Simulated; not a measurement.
# Hg2Sb: structure types compared

2 trial structures of Hg2Sb are relaxed, then compared.

Computed with an electronic-structure code (DFT PBE, scalar-relativistic, plane waves, PAW, unless a step's input says otherwise).

### Step 1. The system as given

The structure is trigonal, space group R-3m (No. 166). Conventional cell: a = 3.952 Å, b = 3.952 Å, c = 17.902 Å, α = 90.00°, β = 90.00°, γ = 120.00°. Hg (site symmetry 3m) has 3 Sb at 2.73 Å as nearest neighbours. Sb (site symmetry -3m) is surrounded by 6 Hg at 2.73 Å.

As a file:

```cif
data_structure
_symmetry_space_group_name_H-M 'R-3m:H'
_symmetry_Int_Tables_number 166
_cell_length_a 3.9516
_cell_length_b 3.9516
_cell_length_c 17.9024
_cell_angle_alpha 90.000
_cell_angle_beta 90.000
_cell_angle_gamma 120.000
_cell_volume 242.10
loop_
_atom_site_label
_atom_site_type_symbol
_atom_site_symmetry_multiplicity
_atom_site_Wyckoff_symbol
_atom_site_fract_x
_atom_site_fract_y
_atom_site_fract_z
_atom_site_occupancy
Hg1 Hg 6 c 0.66667 0.33333 0.08333 1
Sb1 Sb 3 a 0.00000 0.00000 0.00000 1
```

This is candidate A: anti-cadmium chloride type (R-3m, No. 166).

### Step 2. Probe: one point at the start (candidate A)

The input, input.yaml:

```yaml
crystal:
  lattice:
    - [1.975813727, 1.1407365871, 5.9674628941]
    - [-1.975813727, 1.1407365871, 5.9674628941]
    - [0.0, -2.2814731743, 5.9674628941]
  atoms:
    - { symbol: Hg, position: [0.75, 0.75, 0.75] }
    - { symbol: Hg, position: [0.25, 0.25, 0.25] }
    - { symbol: Sb, position: [0.0, 0.0, 0.0] }
basis:
  ecutwfc: 420
kpoints:
  mp_grid: { grid: [6, 6, 6] }
hamiltonian:
  xc: pbe
scf:
  occupations: { method: gaussian, width: 0.1 }
  lower_state_search: "off"
output:
  forces: true
  stress: true
  eigenvalues: true
```

On the command line:

```
$ dft run input.yaml --threads 1 --pin off --max-ram 2560MiB --backend cpu --events-out ev --progress --plain --runs-dir out
```

Log, shortened:

```text
Warning: RAYON_NUM_THREADS=1 ignored (pool sized by the plan → 1); use --threads N
[...]
Pseudopotentials: kind: paw
Pseudopotential: Hg, paw, valence charge 20, recommended cutoff 420 eV (normal), Hg.paw
Pseudopotential: Sb, paw, valence charge 15, recommended cutoff 420 eV (normal), Sb.paw
Functional definition: PBE
[...]
Crystal: 3 atoms, lattice volume = 80.700 Å³
Basis set: ecut = 420 eV, 1597 PW (Γ), FFT grids on a1−a3, a2−a3, a3, exchange–correlation on 54×54×90 points (8 copies of the dense FFT grid, shifted against one another)
Bands: 33, of which v1, the nominal top of the filled ones, is band 28 counted from 1 (27 counted from 0)
Symmetry: 12 space group operations
[...]
SCF iter   7: F=-34109.600307 eV  HF=-34109.600307 eV  |F-HF|=4.77e-9  |Δ(HF+E_count)|=  7.49e-10  Δρ=2.27e-6  dr2=6.61e-9  ethr=1.82e-10  ⟨swp⟩=8.2  Hψ=4553  notcnv=0
[...]
SCF converged after 7 iterations
Free energy (F): -34109.600307 eV
[...]
E sigma→0 (E₀):  -34109.595725 eV
Entropy (-TS):   -0.009163 eV (-3.054 meV/atom)
Fermi energy:    12.184152 eV
[...]
--- Forces (eV/Å), atoms counted from 1 ---
  atom   1  Hg    -0.00000000    -0.00000000     2.11368264
  atom   2  Hg    -0.00000000     0.00000000    -2.11368264
  atom   3  Sb     0.00000000     0.00000000    -0.00000000
[...]
--- Stress (GPa, compression-positive) ---
       16.551279       0.000000      -0.000000
        0.000000      16.551279       0.000000
       -0.000000       0.000000       7.874529
  P = ⅓ Tr σ = 13.6590 GPa (136.590 kbar)
--- Band table (eV; the first three rows and the last of 32) ---
[...]
```

Run time: 2.8 s. Hardware: 1 thread of AMD EPYC 7B13 (Zen 3), shared host; peak memory 0.43 GiB.

The probe gives pressure 13.7 GPa, largest force 2.11 eV/Å, gap on this mesh none (metal). With stress or forces this large, a rough relaxation on a coarse mesh goes ahead of the careful one.

### Step 3. Coarse relaxation (candidate A)

input.yaml: that of step 2 with these lines changed.

```diff
@@ -22 +22,6 @@
   eigenvalues: true
+relax:
+  adjacent_minimum: "off"
+  f_tol: 0.04
+  max_steps: 70
+  cell: { stress_tol: 0.4 }
```

On the command line:

```
$ dft run input.yaml --threads 1 --pin off --max-ram 2560MiB --backend cpu --events-out ev --progress --plain --runs-dir out
```

Log:

```text
Warning: RAYON_NUM_THREADS=1 ignored (pool sized by the plan → 1); use --threads N
basis.fft_grid_basis auto: the FFT boxes are laid along the combinations [[1, 0, -1], [0, 1, -1], [0, 0, 1]] of the cell's own vectors, 3.952, 3.952 and 6.389 Å long. The dense box has 27×27×45 points. Along the cell's own vectors, as sized, it would have 45×45×45, 2.78 times as many. Of the 12 symmetry operations that the crystal satisfies within crystal.symmetry.tolerance (time reversal apart; of a slab, those that keep its plane) the dense box along the cell's own vectors carries 12, and the one as laid loses 8 of those. basis.fft_grid_basis: typed keeps the cell's own vectors: state it where this run's energies or levels are differenced outside the engine with another run's, or held beside a run that keeps those vectors.
Engine: dft, x86_64-unknown-linux-gnu
[... 4 set-up lines as earlier in the session ...]
  parameter kappa = 0.804
  parameter beta = 0.06672455060314922
  exchange = pbe_x(kappa = kappa, mu = beta*pi^2/3)
  correlation = pbe_c(beta = beta)
Crystal: 3 atoms, lattice volume = 80.700 Å³
Basis set: ecut = 420 eV, 1597 PW (Γ), FFT grids on a1−a3, a2−a3, a3, exchange–correlation on 54×54×90 points (8 copies of the dense FFT grid, shifted against one another)
Bands: 33, of which v1, the nominal top of the filled ones, is band 28 counted from 1 (27 counted from 0)
[... 1 set-up line as earlier in the session ...]
Space group: R-3m (ITA 166), of the structure as read, at distance tolerance 4.3e-5 Å
k-points: 32 of 216
Non-local potential: Hg, projectors of the file, l = 0: 3, l = 1: 2, l = 2: 2, l = 3: 1
Non-local potential: Sb, projectors of the file, l = 0: 2, l = 1: 2, l = 2: 2, l = 3: 2
PAW form: soft (Blöchl's): semilocal exchange-correlation on the pseudo side does not see the compensation charge
PAW one-centre angular grid: Hg, 590 points (default); XC on 64 Gauss nodes
PAW one-centre angular grid: Sb, 590 points (default); XC on 64 Gauss nodes
Initial density: superposition of atomic densities (neutral atoms: chi_scale 0, normalization atom), corrected by the library's trained network
Initial wavefunctions: pseudopotential atomic-orbital guess
Functional: x = pbe(κ = 0.804, μ = 0.2195149727645171), c = pbe(β = 0.06672455060314922)
SCF iter   1: F=—  HF=-34109.602916 eV  |F-HF|=—  |Δ(HF+E_count)|=         —  Δρ=2.66e-3  dr2=1.63e-2  ethr=1.77e-3  ⟨swp⟩=6.4  Hψ=4496  notcnv=0
preconditioner: auto → LDOS  [metal: Δε(μ)=0.044 eV  Ē_g=10.623 eV  σ=0.100 eV  W_gap=0.24  n_scr=28 (ndim 8)  ℏωp=22.3 eV  f_vac=0.052  D(μ)=1.92/eV (n_scr^D=14)  β→1.0]
SCF iter   2: F=—  HF=-34109.600776 eV  |F-HF|=—  |Δ(HF+E_count)|=   2.14e-3  Δρ=1.61e-3  dr2=2.60e-3  ethr=2.96e-5  ⟨swp⟩=2.0  Hψ=1780  notcnv=0
SCF iter   3: F=—  HF=-34109.600543 eV  |F-HF|=—  |Δ(HF+E_count)|=   2.33e-4  Δρ=7.50e-4  dr2=1.01e-3  ethr=4.73e-6  ⟨swp⟩=2.0  Hψ=1752  notcnv=0
SCF iter   4: F=—  HF=-34109.600332 eV  |F-HF|=—  |Δ(HF+E_count)|=   2.11e-4  Δρ=2.29e-4  dr2=1.22e-4  ethr=1.84e-6  ⟨swp⟩=2.0  Hψ=1380  notcnv=0
SCF iter   5: F=—  HF=-34109.600302 eV  |F-HF|=—  |Δ(HF+E_count)|=   3.00e-5  Δρ=5.73e-5  dr2=4.69e-6  ethr=2.22e-7  ⟨swp⟩=2.0  Hψ=1470  notcnv=0
SCF iter   6: F=—  HF=-34109.600307 eV  |F-HF|=—  |Δ(HF+E_count)|=   4.96e-6  Δρ=1.18e-5  dr2=1.04e-7  ethr=8.52e-9  ⟨swp⟩=2.0  Hψ=1473  notcnv=0
SCF iter   7: F=-34109.600307 eV  HF=-34109.600307 eV  |F-HF|=4.77e-9  |Δ(HF+E_count)|=  7.71e-10  Δρ=2.27e-6  dr2=6.59e-9  ethr=1.82e-10  ⟨swp⟩=8.2  Hψ=4553  notcnv=0
SCF 1 converged in 7 iterations: F = -34109.600307 eV  dr2 = 6.59e-9
relax step   1: F+E_penalty+E_count = -34109.60030714 eV  Δ(F+E_penalty+E_count) = +0.000e0 eV  max|allowed force component| = 2.114e0 eV/Å  Δτ_max = 0.0000 Å  P = +13.659 GPa  Ω = 80.700 Å³  (7 SCF iters, dr2 threshold 1.00e-7 eV, accepted)
Crystal: 3 atoms, lattice volume = 88.470 Å³
Basis set: ecut = 420 eV, 1707 PW (Γ), FFT grids on a1−a3, a2−a3, a3, exchange–correlation on 54×54×90 points (8 copies of the dense FFT grid, shifted against one another)
Initial density: handed on by an earlier stage of this run
Initial wavefunctions: those handed on with the density
iter 1 solved again at ethr=1.61e-4 eV; its pass at ethr=3.10e-3 eV (dr2=8.85e-2 eV) is discarded
SCF iter   1: F=—  HF=-34110.531875 eV  |F-HF|=—  |Δ(HF+E_count)|=         —  Δρ=9.70e-3  dr2=8.78e-2  ethr=1.61e-4  ⟨swp⟩=1.0  Hψ=6005  notcnv=0
preconditioner: auto → LDOS  [metal: Δε(μ)=0.035 eV  Ē_g=10.013 eV  σ=0.100 eV  W_gap=0.19  n_scr=28 (ndim 8)  ℏωp=21.3 eV  f_vac=0.050  D(μ)=2.54/eV (n_scr^D=22)  β→1.0]
SCF iter   2: F=—  HF=-34110.528749 eV  |F-HF|=—  |Δ(HF+E_count)|=   3.13e-3  Δρ=7.64e-3  dr2=7.24e-2  ethr=1.60e-4  ⟨swp⟩=2.0  Hψ=2048  notcnv=0
SCF iter   3: F=—  HF=-34110.510986 eV  |F-HF|=—  |Δ(HF+E_count)|=   1.78e-2  Δρ=1.75e-3  dr2=4.87e-3  ethr=1.32e-4  ⟨swp⟩=2.0  Hψ=1855  notcnv=0  defer=8
SCF iter   4: F=—  HF=-34110.509905 eV  |F-HF|=—  |Δ(HF+E_count)|=   1.08e-3  Δρ=3.95e-4  dr2=3.83e-4  ethr=8.86e-6  ⟨swp⟩=2.0  Hψ=1474  notcnv=0  defer=8
SCF iter   5: F=—  HF=-34110.509847 eV  |F-HF|=—  |Δ(HF+E_count)|=   5.84e-5  Δρ=7.25e-5  dr2=3.42e-6  ethr=6.97e-7  ⟨swp⟩=2.8  Hψ=1621  notcnv=0  defer=8
SCF iter   6: F=—  HF=-34110.509843 eV  |F-HF|=—  |Δ(HF+E_count)|=   3.89e-6  Δρ=2.47e-5  dr2=6.11e-7  ethr=5.45e-10  ⟨swp⟩=9.6  Hψ=5292  notcnv=0
SCF iter   7: F=-34110.509843 eV  HF=-34110.509843 eV  |F-HF|=1.35e-8  |Δ(HF+E_count)|=   3.60e-8  Δρ=5.60e-6  dr2=1.83e-8  ethr=5.45e-10  ⟨swp⟩=4.3  Hψ=3434  notcnv=0
SCF 2 converged in 7 iterations: F = -34110.509843 eV  dr2 = 1.83e-8
relax step   2: F+E_penalty+E_count = -34110.50984284 eV  Δ(F+E_penalty+E_count) = -9.095e-1 eV  max|allowed force component| = 7.200e-1 eV/Å  Δτ_max = 0.1950 Å  P = +1.704 GPa  Ω = 88.470 Å³  energy of the carried Pulay correction = -2.469e-3 eV  (7 SCF iters, dr2 threshold 3.00e-7 eV, accepted)
Crystal: 3 atoms, lattice volume = 84.651 Å³
Basis set: ecut = 420 eV, 1657 PW (Γ), FFT grids on a1−a3, a2−a3, a3, exchange–correlation on 54×54×90 points (8 copies of the dense FFT grid, shifted against one another)
iter 1 solved again at ethr=5.72e-5 eV; its pass at ethr=3.10e-3 eV (dr2=3.15e-2 eV) is discarded
SCF iter   1: F=—  HF=-34110.766505 eV  |F-HF|=—  |Δ(HF+E_count)|=         —  Δρ=6.91e-3  dr2=2.73e-2  ethr=5.72e-5  ⟨swp⟩=2.2  Hψ=5753  notcnv=0
preconditioner: auto → LDOS  [metal: Δε(μ)=0.053 eV  Ē_g=9.923 eV  σ=0.100 eV  W_gap=0.28  n_scr=28 (ndim 8)  ℏωp=21.7 eV  f_vac=0.038  D(μ)=2.28/eV (n_scr^D=16)  β→1.0]
SCF iter   2: F=—  HF=-34110.767871 eV  |F-HF|=—  |Δ(HF+E_count)|=   1.37e-3  Δρ=3.27e-3  dr2=1.67e-2  ethr=4.97e-5  ⟨swp⟩=2.0  Hψ=2029  notcnv=0
SCF iter   3: F=—  HF=-34110.763327 eV  |F-HF|=—  |Δ(HF+E_count)|=   4.54e-3  Δρ=7.91e-4  dr2=4.51e-4  ethr=3.03e-5  ⟨swp⟩=2.0  Hψ=1485  notcnv=0
SCF iter   4: F=—  HF=-34110.763292 eV  |F-HF|=—  |Δ(HF+E_count)|=   3.56e-5  Δρ=2.12e-4  dr2=4.52e-5  ethr=8.20e-7  ⟨swp⟩=2.0  Hψ=1866  notcnv=0
SCF iter   5: F=—  HF=-34110.763287 eV  |F-HF|=—  |Δ(HF+E_count)|=   4.43e-6  Δρ=9.77e-5  dr2=1.16e-5  ethr=8.22e-8  ⟨swp⟩=2.0  Hψ=1499  notcnv=0
SCF iter   6: F=—  HF=-34110.763287 eV  |F-HF|=—  |Δ(HF+E_count)|=   8.25e-7  Δρ=1.82e-5  dr2=6.48e-7  ethr=2.11e-8  ⟨swp⟩=2.1  Hψ=1514  notcnv=0
SCF iter   7: F=-34110.763287 eV  HF=-34110.763287 eV  |F-HF|=3.89e-9  |Δ(HF+E_count)|=   9.95e-8  Δρ=4.63e-6  dr2=1.73e-8  ethr=5.45e-10  ⟨swp⟩=6.3  Hψ=4319  notcnv=0
SCF 3 converged in 7 iterations: F = -34110.763287 eV  dr2 = 1.73e-8
relax step   3: F+E_penalty+E_count = -34110.76328652 eV  Δ(F+E_penalty+E_count) = -2.534e-1 eV  max|allowed force component| = 3.695e-1 eV/Å  Δτ_max = 0.1984 Å  P = +0.337 GPa  Ω = 84.651 Å³  energy of the carried Pulay correction = -1.284e-3 eV  (7 SCF iters, dr2 threshold 3.00e-7 eV, accepted)
[... from here on, the SCF cycles and remarks between the steps are left out ...]
relax step   4: F+E_penalty+E_count = -34110.80058051 eV  Δ(F+E_penalty+E_count) = -3.729e-2 eV  max|allowed force component| = 2.739e-1 eV/Å  Δτ_max = 0.0180 Å  P = +0.415 GPa  Ω = 84.471 Å³  energy of the carried Pulay correction = -1.227e-3 eV  (6 SCF iters, dr2 threshold 3.00e-7 eV, accepted)
relax step   5: F+E_penalty+E_count = -34110.86507839 eV  Δ(F+E_penalty+E_count) = -6.450e-2 eV  max|allowed force component| = 1.012e-1 eV/Å  Δτ_max = 0.0333 Å  P = +0.462 GPa  Ω = 84.531 Å³  energy of the carried Pulay correction = -1.246e-3 eV  (6 SCF iters, dr2 threshold 3.00e-7 eV, accepted)
relax step   6: F+E_penalty+E_count = -34110.90861458 eV  Δ(F+E_penalty+E_count) = -4.354e-2 eV  max|allowed force component| = 4.915e-2 eV/Å  Δτ_max = 0.0067 Å  P = +0.240 GPa  Ω = 85.378 Å³  energy of the carried Pulay correction = -1.514e-3 eV  (6 SCF iters, dr2 threshold 3.00e-7 eV, accepted)
relax step   7: F+E_penalty+E_count = -34110.93401627 eV  Δ(F+E_penalty+E_count) = -2.540e-2 eV  max|allowed force component| = 7.608e-2 eV/Å  Δτ_max = 0.0484 Å  P = -0.281 GPa  Ω = 86.315 Å³  energy of the carried Pulay correction = -1.807e-3 eV  (6 SCF iters, dr2 threshold 3.00e-7 eV, accepted)
relax step   8: F+E_penalty+E_count = -34110.93806238 eV  Δ(F+E_penalty+E_count) = -4.046e-3 eV  max|allowed force component| = 1.876e-2 eV/Å  Δτ_max = 0.0069 Å  P = -0.185 GPa  Ω = 86.317 Å³  energy of the carried Pulay correction = -1.808e-3 eV  (4 SCF iters, dr2 threshold 3.00e-7 eV, accepted)
relax step   9: F+E_penalty+E_count = -34110.96507767 eV  Δ(F+E_penalty+E_count) = -2.702e-2 eV  max|allowed force component| = 1.793e-2 eV/Å  Δτ_max = 0.0000 Å  P = +0.486 GPa  Ω = 86.317 Å³  stress off target by 8.06e-1 GPa  SCF on the basis re-selected at this cell (its energy is not comparable with the rows above)  (6 SCF iters)
relax step  10: F+E_penalty+E_count = -34110.98169700 eV  Δ(F+E_penalty+E_count) = -1.662e-2 eV  max|allowed force component| = 4.872e-2 eV/Å  Δτ_max = 0.0375 Å  P = +0.071 GPa  Ω = 87.971 Å³  energy of the carried Pulay correction = -4.121e-4 eV  (5 SCF iters, dr2 threshold 3.00e-7 eV, accepted)
relax step  11: F+E_penalty+E_count = -34110.99766078 eV  Δ(F+E_penalty+E_count) = -1.596e-2 eV  max|allowed force component| = 6.884e-2 eV/Å  Δτ_max = 0.1015 Å  P = +1.198 GPa  Ω = 86.850 Å³  energy of the carried Pulay correction = -9.409e-5 eV  (6 SCF iters, dr2 threshold 3.00e-7 eV, accepted)
relax step  12: F+E_penalty+E_count = -34110.99767234 eV  Δ(F+E_penalty+E_count) = -1.156e-5 eV  max|allowed force component| = 5.584e-3 eV/Å  Δτ_max = 0.0563 Å  P = -0.716 GPa  Ω = 91.770 Å³  energy of the carried Pulay correction = -1.390e-3 eV  (6 SCF iters, dr2 threshold 3.00e-7 eV, accepted)
relax step  13: F+E_penalty+E_count = -34111.00822402 eV  Δ(F+E_penalty+E_count) = -1.055e-2 eV  max|allowed force component| = 4.900e-3 eV/Å  Δτ_max = 0.0739 Å  P = -0.070 GPa  Ω = 89.561 Å³  energy of the carried Pulay correction = -8.015e-4 eV  (5 SCF iters, dr2 threshold 3.00e-7 eV, accepted)
Basis set: ecut = 420 eV, 1725 PW (Γ), FFT grids on a1−a3, a2−a3, a3, exchange–correlation on 72×72×72 points (8 copies of the dense FFT grid, shifted against one another)
iter 1 solved again at ethr=7.90e-8 eV; its pass at ethr=3.10e-3 eV (dr2=4.35e-5 eV) is discarded
SCF iter   1: F=—  HF=-34111.005591 eV  |F-HF|=—  |Δ(HF+E_count)|=         —  Δρ=3.71e-4  dr2=5.26e-6  ethr=7.90e-8  ⟨swp⟩=3.7  Hψ=6956  notcnv=0
preconditioner: auto → LDOS  [metal: Δε(μ)=0.053 eV  Ē_g=9.811 eV  σ=0.100 eV  W_gap=0.29  n_scr=20 (ndim 8)  ℏωp=21.1 eV  f_vac=0.104  D(μ)=2.07/eV (n_scr^D=14)  β→1.0]
SCF iter   2: F=—  HF=-34111.008786 eV  |F-HF|=—  |Δ(HF+E_count)|=   3.20e-3  Δρ=2.67e-5  dr2=8.32e-7  ethr=9.57e-9  ⟨swp⟩=2.7  Hψ=1549  notcnv=0
SCF iter   3: F=—  HF=-34111.008787 eV  |F-HF|=—  |Δ(HF+E_count)|=   1.00e-7  Δρ=1.47e-5  dr2=1.66e-7  ethr=1.51e-9  ⟨swp⟩=2.4  Hψ=1801  notcnv=0
SCF iter   4: F=—  HF=-34111.008787 eV  |F-HF|=—  |Δ(HF+E_count)|=   1.96e-7  Δρ=4.57e-6  dr2=3.11e-8  ethr=3.02e-10  ⟨swp⟩=2.0  Hψ=1864  notcnv=0
SCF iter   5: F=—  HF=-34111.008787 eV  |F-HF|=—  |Δ(HF+E_count)|=   1.12e-8  Δρ=1.86e-6  dr2=2.95e-9  ethr=5.66e-11  ⟨swp⟩=2.0  Hψ=1506  notcnv=0
SCF iter   6: F=-34111.008787 eV  HF=-34111.008787 eV  |F-HF|=7.86e-10  |Δ(HF+E_count)|=   2.45e-8  Δρ=3.88e-7  dr2=1.57e-10  ethr=3.49e-12  ⟨swp⟩=4.8  Hψ=3488  notcnv=0
SCF 14 converged in 6 iterations: F = -34111.008787 eV  dr2 = 1.57e-10
relax step  14: F+E_penalty+E_count = -34111.00878674 eV  Δ(F+E_penalty+E_count) = -5.627e-4 eV  max|allowed force component| = 4.947e-3 eV/Å  Δτ_max = 0.0000 Å  P = -0.079 GPa  Ω = 89.561 Å³  stress off target by 2.61e-1 GPa  SCF on the basis re-selected at this cell (its energy is not comparable with the rows above)  (6 SCF iters)
basis re-selected at this cell: Δ(F+E_penalty+E_count) = -5.627e-4 eV, ΔP = -0.009 GPa vs the last step (what re-selecting the basis moved, of the pressure what is left beyond the Pulay correction that the steps carried, after the strain that the cell walked since its last selection, with what the two solves' SCF thresholds leave and, on support functions, any second-order correction that the steps lacked; it is no measure of the basis error at this ecutwfc). The dense FFT grid was sized anew with the basis: this SCF ran on 36×36×36 points, the steps before it on 32×32×40, so part of this shift can come from that change (see relax.cell in the input reference). This SCF's stress stands 2.61e-1 GPa from its target on what of the cell is left free (relax.cell.stress_tol is 4.00e-1 GPa) and its largest allowed force component is 4.95e-3 eV/Å (relax.f_tol is 4.00e-2 eV/Å): within both
SCF converged after 6 iterations
Free energy (F): -34111.008787 eV
Harris-Foulkes:  -34111.008787 eV  (|F-HF|=7.86e-10)
Internal energy: -34110.998445 eV  (E = F + TS)
E sigma→0 (E₀):  -34111.003616 eV
Entropy (-TS):   -0.010342 eV (-3.447 meV/atom)
Fermi energy:    10.509922 eV
--- Per-component energies (eV) ---
  E_band       = -1102.040940
  E_kinetic    = 1413.792577
  E_local      = -7691.189133  (includes V_loc(G=0)·N_el)
  E_nonlocal   = 506.346119
  E_hartree    = 3333.687503
  E_xc         = -578.859426
  E_vxc        = -620.150789  (∫ρ·V_xc dr)
  E_paw        = -24464.354153  (= ΣΔE_a)
  E_vpaw       = -1378.216776  (= ΣTr[D̂ρ^β])
  E_aug_tail   = 0.001858  (compensation charges beyond the density's cutoff)
  E_ewald      = -6630.423790
  E_smearing   = -0.010342  (= −TS)
  E_closure    = -0.000000  (closes the sum)
  Σ components = -34111.008787   (vs F -34111.008787, Δ=0.00e0)
--- Forces (eV/Å), atoms counted from 1 ---
  atom   1  Hg    -0.00000000     0.00000000    -0.00494655
  atom   2  Hg     0.00000000    -0.00000000     0.00494655
  atom   3  Sb     0.00000000     0.00000000    -0.00000000
  max |Σ_I F_I| component: 1.16e-18 eV/Å
--- Stress (GPa, compression-positive) ---
        0.012453       0.000000      -0.000000
        0.000000       0.012453       0.000000
       -0.000000       0.000000      -0.260549
  P = ⅓ Tr σ = -0.0785 GPa (-0.785 kbar)
--- Band table (eV; the first three rows and the last of 32) ---
  k-point 0: bands = ["-104.2527", "-104.2524", "-52.7030", "-52.6995", "-52.6995", "-52.6976", "-52.6939", "-52.6939", "-18.5057", "-18.4985", "-18.4985", "-18.4787", "-18.4787", "0.0465", "3.2277", "3.2996", "3.2996", "3.3533", "3.3533", "4.0858", "4.0858", "4.1128", "4.3984", "4.3984", "8.0047", "9.3744", "10.9089", "10.9089", "11.3578", "12.2557", "13.0868", "13.0868", "17.1456"]
  k-point 1: bands = ["-104.2527", "-104.2524", "-52.7028", "-52.6999", "-52.6995", "-52.6972", "-52.6941", "-52.6939", "-18.5056", "-18.4986", "-18.4985", "-18.4787", "-18.4785", "0.2039", "3.2835", "3.3158", "3.3444", "3.4200", "3.4415", "4.0309", "4.0492", "4.0800", "4.3125", "4.3358", "7.6068", "8.8070", "10.2485", "10.6157", "10.9948", "13.1515", "13.3403", "14.6270", "16.4991"]
  k-point 2: bands = ["-104.2526", "-104.2525", "-52.7024", "-52.7008", "-52.6994", "-52.6965", "-52.6944", "-52.6940", "-18.5054", "-18.4987", "-18.4985", "-18.4787", "-18.4780", "0.5533", "3.3963", "3.4238", "3.5140", "3.5953", "3.6655", "3.9420", "3.9436", "3.9863", "4.1360", "4.1897", "6.2409", "7.9617", "9.5947", "10.2401", "12.2807", "13.2989", "13.7642", "14.9825", "16.9191"]
  k-point 31: bands = ["-104.2527", "-104.2524", "-52.7021", "-52.6990", "-52.6990", "-52.6986", "-52.6944", "-52.6944", "-18.5061", "-18.4984", "-18.4984", "-18.4787", "-18.4787", "0.6860", "3.5490", "3.5490", "3.6716", "3.6716", "3.8149", "3.8177", "3.8177", "3.9349", "4.0614", "4.0614", "4.3277", "9.2292", "10.1417", "10.1417", "13.8812", "14.4048", "14.4048", "15.7720", "17.0455"]
--- Relaxed structure (12 steps of the walk, 12 accepted, 2 SCFs on fresh bases) ---
  F+E_penalty+E_count = -34111.00878674 eV   max|allowed force component| = 4.947e-3 eV/Å   (the final SCF, on the basis selected at the relaxed cell)
  cell:  # Å, volume = 89.5613 Å³
    - [2.4000691732076245, 1.38568058321261, 4.488304709145939]
    - [-2.4000691732076245, 1.38568058321261, 4.488304709145939]
    - [9.135992641442015e-34, -2.7713611664628246, 4.488304709134329]
  atoms:
    - { symbol: Hg, position: [0.7645972831487843, 0.7645972831487843, 0.7645972831487844] }
    - { symbol: Hg, position: [0.235402716851216, 0.235402716851216, 0.23540271685121605] }
    - { symbol: Sb, position: [6.300725158225006e-30, 6.3009918615666555e-30, -1.2601071542838275e-29] }
```

Run time: 46 s. Hardware: 1 thread of AMD EPYC 7B13 (Zen 3), shared host; peak memory 0.47 GiB.

Relaxation path:

```csv
step,E - E(step 1) (eV/cell),largest force component (eV/Å),pressure (GPa),volume (Å³)
1,0.0000,2.1137,13.66,80.70
2,-0.9095,0.7200,1.70,88.47
3,-1.1630,0.3695,0.34,84.65
4,-1.2003,0.2739,0.42,84.47
5,-1.2648,0.1012,0.46,84.53
6,-1.3083,0.0491,0.24,85.38
7,-1.3337,0.0761,-0.28,86.32
8,-1.3378,0.0188,-0.19,86.32
9,-1.3648,0.0179,0.49,86.32
10,-1.3814,0.0487,0.07,87.97
11,-1.3974,0.0688,1.20,86.85
12,-1.3974,0.0056,-0.72,91.77
13,-1.4079,0.0049,-0.07,89.56
14,-1.4085,0.0049,-0.08,89.56
```

Step 1 is the start. Steps 9, 14 each repeat the geometry before them on a plane-wave basis chosen anew, so the energy can jump there without any move.

Lengths and angles in the start's conventional setting:

|  | before | after | change |
| --- | --- | --- | --- |
| a (Å) | 3.952 | 4.800 | +21.5 % |
| b (Å) | 3.952 | 4.800 | +21.5 % |
| c (Å) | 17.902 | 13.465 | -24.8 % |
| volume (Å³/atom) | 26.90 | 29.85 | +11.0 % |
| shortest distance (Å) | 2.726 | 3.069 | +12.6 % |
| space group (0.01 Å) | R-3m | R-3m | same |

The run keeps the 12 symmetry operations of the start, so it could not have lowered the symmetry.

[end of part 1 of 3]
